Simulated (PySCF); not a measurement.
**[Ra(H2CO)2]2+: forces at shaken geometries**

How stiff is [Ra(H2CO)2]2+? Its atoms are displaced at random by several amounts. The structure is generated, not taken from experiment.

Method: TPSS, Ra CRENBL with ECP78, O def2-SVP, C def2-SVP, H def2-SVP; scalar-relativistic core potentials, no spin–orbit coupling; program: PySCF 2.14.0.

2 further runs of the same task are left out: 2 for a known fault of the program.

## 1. Where the work starts

9 atoms, charge 2, spin multiplicity 1.

Bond lengths: Ra1–O2 2.680 Å, Ra1–O6 2.680 Å, O2–C3 1.234 Å, C3–H4 1.111 Å, C3–H5 1.111 Å, O6–C7 1.234 Å, C7–H8 1.111 Å, C7–H9 1.111 Å. Angles: O2–Ra1–O6 180.0°, Ra1–O2–C3 180.0°, O2–C3–H4 121.0°, O2–C3–H5 121.0°, H4–C3–H5 118.1°, Ra1–O6–C7 180.0°, O6–C7–H8 121.0°, O6–C7–H9 121.0°, H8–C7–H9 118.1°.

Coordinates:

```
Ra    0.0000    0.0000    0.0000
O     0.0000    0.0000    2.6796
C     0.0000    0.0000    3.9131
H     0.9528    0.0000    4.4845
H    -0.9528    0.0000    4.4845
O     0.0000    0.0000   -2.6796
C     0.0000    0.0000   -3.9131
H     0.9528    0.0000   -4.4845
H    -0.9528    0.0000   -4.4845
```

Formal oxidation states: Ra +2. An earlier session relaxed this geometry at TPSS, Ra CRENBL with ECP78, O def2-SVP, C def2-SVP, H def2-SVP (singlet, point group D2h).

Its energy there is -252.509457 Eh.

## 2. Atoms moved at random, σ = 0.1 Å

Input file run.py (the lines that set the calculation):

```python
mol = gto.M(atom='''
Ra     0.03396    -0.05312    -0.05061
O      0.04044     0.12539     2.67679
C      0.03706    -0.18471     3.85682
H      0.95896    -0.19942     4.54871
H     -0.93724     0.01512     4.47836
O      0.09347    -0.05070    -2.70515
C     -0.11588     0.10352    -3.81253
H      0.84043     0.04397    -4.59854
H     -0.95120     0.19994    -4.39384''',
    basis={'Ra': 'CRENBL', 'O': 'def2-SVP', 'C': 'def2-SVP', 'H': 'def2-SVP'},
    ecp={'Ra': 'CRENBL'},
    charge=2, spin=0)
mf = dft.RKS(mol, xc='TPSS')
mf.grids.atom_grid = (50, 194)
mf = mf.density_fit()  # fitting sets: Ra AutoAux, O def2-universal-JKFIT, C def2-universal-JKFIT, H def2-universal-JKFIT
mf.conv_tol = 1e-08; mf.max_cycle = 55
mf.kernel(dm0)  # dm0: the density of the relaxed state
```

The run is started by

```sh
> OMP_NUM_THREADS=2 python run.py
```

Standard output:

```text
init E= -252.310008449072
  HOMO = -0.554415435890693  LUMO = -0.466788518045998  gap/eV = 2.38445
cycle= 1 E= -252.448147451766  delta_E= -0.138  |g|= 0.205  |ddm|= 0.869
  HOMO = -0.501059707921222  LUMO = -0.376477982756684  gap/eV = 3.39004
cycle= 2 E= -252.440699440737  delta_E= 0.00745  |g|= 0.282  |ddm|= 0.642
  HOMO = -0.522594666704482  LUMO = -0.388319605687848  gap/eV = 3.65381
cycle= 3 E= -252.458457845146  delta_E= -0.0178  |g|= 0.0865  |ddm|= 0.335
  HOMO = -0.528264876025575  LUMO = -0.392697970831119  gap/eV = 3.68896
cycle= 4 E= -252.459824639845  delta_E= -0.00137  |g|= 0.0171  |ddm|= 0.0907
  HOMO = -0.528289908256036  LUMO = -0.39100440588723  gap/eV = 3.73573
cycle= 5 E= -252.459892272053  delta_E= -6.76e-05  |g|= 0.00336  |ddm|= 0.0182
  HOMO = -0.528202264025707  LUMO = -0.391098990038547  gap/eV = 3.73077
cycle= 6 E= -252.459892836212  delta_E= -5.64e-07  |g|= 0.00306  |ddm|= 0.00467
  HOMO = -0.528239101339494  LUMO = -0.39121735021612  gap/eV = 3.72855
cycle= 7 E= -252.45989472362  delta_E= -1.89e-06  |g|= 0.000201  |ddm|= 0.00245
  HOMO = -0.528231734932091  LUMO = -0.391225359359979  gap/eV = 3.72813
cycle= 8 E= -252.459894732599  delta_E= -8.98e-09  |g|= 4e-05  |ddm|= 0.000352
  HOMO = -0.528231857281865  LUMO = -0.391221545386195  gap/eV = 3.72824
Extra cycle  E= -252.459894732308  delta_E= 2.91e-10  |g|= 5.55e-05  |ddm|= 9.17e-05
converged SCF energy = -252.459894732308
```

Wall time 5.5 s (2 threads of Arm Neoverse V2, shared host).

It gives: E = -252.459895 Eh (+1.349 eV from the relaxed state), HOMO -14.37 eV, LUMO -10.65 eV, Mulliken charge on Ra1 +1.69 e, largest force component 10.008 eV/Å. 

```tsv
atom	Fx	Fy	Fz (eV/Å)
Ra1	0.060	0.036	0.443
O2	0.406	-0.919	-1.241
C3	-0.931	2.757	3.159
H4	-0.428	-0.816	-1.172
H5	0.943	-1.108	-0.887
O6	0.381	-0.819	9.221
C7	5.199	-0.005	-10.008
H8	-1.670	0.312	1.485
H9	-3.961	0.562	-0.999
```

## 3. Atoms moved at random, σ = 0.03 Å

Input file run.py (the lines that set the calculation):

```python
mol = gto.M(atom='''
Ra    -0.01643     0.00659    -0.03718
O      0.02586    -0.00974     2.68666
C      0.00387    -0.01956     3.93884
H      0.96463     0.01667     4.50488
H     -0.94266    -0.05430     4.48703
O     -0.00751     0.02283    -2.63724
C     -0.02047     0.00901    -3.93481
H      0.95341     0.01442    -4.48298
H     -0.96069     0.01408    -4.52520''',
    basis={'Ra': 'CRENBL', 'O': 'def2-SVP', 'C': 'def2-SVP', 'H': 'def2-SVP'},
    ecp={'Ra': 'CRENBL'},
    charge=2, spin=0)
mf = dft.RKS(mol, xc='TPSS')
mf.grids.atom_grid = (50, 194)
mf = mf.density_fit()  # fitting sets: Ra AutoAux, O def2-universal-JKFIT, C def2-universal-JKFIT, H def2-universal-JKFIT
mf.conv_tol = 1e-08; mf.max_cycle = 55
mf.kernel(dm0)  # dm0: the density of the relaxed state
```

The run is started by

```sh
> OMP_NUM_THREADS=2 python run.py
```

Standard output:

```text
init E= -252.419981716551
  HOMO = -0.551128509315902  LUMO = -0.436041114434644  gap/eV = 3.13169
cycle= 1 E= -252.499603638662  delta_E= -0.0796  |g|= 0.123  |ddm|= 0.303
  HOMO = -0.519986652174647  LUMO = -0.395578148283864  gap/eV = 3.38533
cycle= 2 E= -252.480106670142  delta_E= 0.0195  |g|= 0.333  |ddm|= 0.396
  HOMO = -0.533014739633562  LUMO = -0.404446998449298  gap/eV = 3.49851
cycle= 3 E= -252.502624528223  delta_E= -0.0225  |g|= 0.0419  |ddm|= 0.268
  HOMO = -0.534637741307795  LUMO = -0.410266498110342  gap/eV = 3.38431
cycle= 4 E= -252.50302854528  delta_E= -0.000404  |g|= 0.0101  |ddm|= 0.0442
  HOMO = -0.53385237370885  LUMO = -0.409906237089853  gap/eV = 3.37275
cycle= 5 E= -252.50304383647  delta_E= -1.53e-05  |g|= 0.00633  |ddm|= 0.0111
  HOMO = -0.534229891158192  LUMO = -0.409691919182947  gap/eV = 3.38885
cycle= 6 E= -252.503052294955  delta_E= -8.46e-06  |g|= 0.000341  |ddm|= 0.00501
  HOMO = -0.534233267726751  LUMO = -0.409763201436583  gap/eV = 3.38700
cycle= 7 E= -252.503052322012  delta_E= -2.71e-08  |g|= 2.98e-05  |ddm|= 0.000475
  HOMO = -0.534236456093613  LUMO = -0.409760903771424  gap/eV = 3.38715
cycle= 8 E= -252.503052322238  delta_E= -2.26e-10  |g|= 8.62e-06  |ddm|= 4.25e-05
  HOMO = -0.534234566368219  LUMO = -0.409762128444886  gap/eV = 3.38707
Extra cycle  E= -252.50305232222  delta_E= 1.8e-11  |g|= 1.26e-05  |ddm|= 2.08e-05
converged SCF energy = -252.50305232222
```

It took 5.5 s on 2 threads of Arm Neoverse V2, shared host.

Result: E = -252.503052 Eh (+0.174 eV from the relaxed state), HOMO -14.54 eV, LUMO -11.15 eV, Mulliken charge on Ra1 +1.67 e, largest force component 4.175 eV/Å. 

```tsv
atom	Fx	Fy	Fz (eV/Å)
Ra1	0.007	0.002	0.464
O2	-0.150	-0.031	1.181
C3	0.803	0.092	-1.600
H4	-0.222	-0.027	0.006
H5	-0.438	-0.034	0.258
O6	-0.279	-0.088	-4.175
C7	0.629	0.168	3.453
H8	-0.282	-0.043	0.143
H9	-0.066	-0.040	0.271
```

## 4. Atoms moved at random, σ = 0.03 Å

Input file run.py (the lines that set the calculation):

```python
mol = gto.M(atom='''
Ra     0.01809     0.02010     0.03120
O     -0.01030     0.02239     2.64152
C      0.02062     0.01020     3.92541
H      0.98512    -0.02210     4.53077
H     -0.95193     0.03056     4.44976
O     -0.04753    -0.00581    -2.68205
C     -0.02390     0.00153    -3.91178
H      0.93366    -0.02175    -4.51413
H     -0.92383    -0.03511    -4.47071''',
    basis={'Ra': 'CRENBL', 'O': 'def2-SVP', 'C': 'def2-SVP', 'H': 'def2-SVP'},
    ecp={'Ra': 'CRENBL'},
    charge=2, spin=0)
mf = dft.RKS(mol, xc='TPSS')
mf.grids.atom_grid = (50, 194)
mf = mf.density_fit()  # fitting sets: Ra AutoAux, O def2-universal-JKFIT, C def2-universal-JKFIT, H def2-universal-JKFIT
mf.conv_tol = 1e-08; mf.max_cycle = 55
mf.kernel(dm0)  # dm0: the density of the relaxed state
```

The run is started by

```sh
> OMP_NUM_THREADS=2 python run.py
```

Standard output:

```text
init E= -252.457836020408
  HOMO = -0.536839933257568  LUMO = -0.428111416592614  gap/eV = 2.95865
cycle= 1 E= -252.50054505988  delta_E= -0.0427  |g|= 0.0921  |ddm|= 0.279
  HOMO = -0.525655638343953  LUMO = -0.39339381830667  gap/eV = 3.59903
cycle= 2 E= -252.492172431755  delta_E= 0.00837  |g|= 0.224  |ddm|= 0.304
  HOMO = -0.536192084753557  LUMO = -0.401229636786589  gap/eV = 3.67252
cycle= 3 E= -252.502168554327  delta_E= -0.01  |g|= 0.0394  |ddm|= 0.195
  HOMO = -0.535036255799162  LUMO = -0.406190797342042  gap/eV = 3.50606
cycle= 4 E= -252.502533613295  delta_E= -0.000365  |g|= 0.00525  |ddm|= 0.0357
  HOMO = -0.534952039531302  LUMO = -0.405724869427058  gap/eV = 3.51645
cycle= 5 E= -252.50254057529  delta_E= -6.96e-06  |g|= 0.00131  |ddm|= 0.00563
  HOMO = -0.535072446078477  LUMO = -0.405760847331326  gap/eV = 3.51875
cycle= 6 E= -252.502540828822  delta_E= -2.54e-07  |g|= 0.000676  |ddm|= 0.00143
  HOMO = -0.53502285728601  LUMO = -0.405809771904931  gap/eV = 3.51607
cycle= 7 E= -252.502540924063  delta_E= -9.52e-08  |g|= 4.49e-05  |ddm|= 0.000597
  HOMO = -0.535018043725376  LUMO = -0.405809436525164  gap/eV = 3.51595
cycle= 8 E= -252.502540924566  delta_E= -5.02e-10  |g|= 9.69e-06  |ddm|= 5.86e-05
  HOMO = -0.535021170960057  LUMO = -0.405808921270005  gap/eV = 3.51604
Extra cycle  E= -252.502540924563  delta_E= 3.07e-12  |g|= 1.04e-05  |ddm|= 2.71e-05
converged SCF energy = -252.502540924563
```

Wall time 5.5 s (2 threads of Arm Neoverse V2, shared host).

Result: E = -252.502541 Eh (+0.188 eV from the relaxed state), HOMO -14.56 eV, LUMO -11.04 eV, Mulliken charge on Ra1 +1.67 e, largest force component 3.395 eV/Å. 

```tsv
atom	Fx	Fy	Fz (eV/Å)
Ra1	-0.006	0.002	-0.358
O2	0.505	-0.047	3.395
C3	0.127	0.012	-2.697
H4	-0.665	0.030	-0.694
H5	0.033	0.002	0.261
O6	0.206	0.132	0.281
C7	1.799	-0.356	0.228
H8	-0.339	0.147	0.531
H9	-1.660	0.079	-0.947
```

## 5. Results

| σ (Å) | energy rise (eV) | harmonic estimate −½ F·u (eV) | largest force component (eV/Å) |
| --- | --- | --- | --- |
| 0.1 | 1.349 | 1.236 | 10.01 |
| 0.03 | 0.174 | 0.166 | 4.17 |
| 0.03 | 0.188 | 0.186 | 3.39 |

Every displacement raises the energy. For a harmonic well the rise equals −½ F·u; the two differ by at most 8 % here (a move with σ = 0.1 Å), from anharmonicity, the grid and the small forces left at the relaxed point. These are double-zeta-type bases without diffuse functions. Spin–orbit coupling is left out.
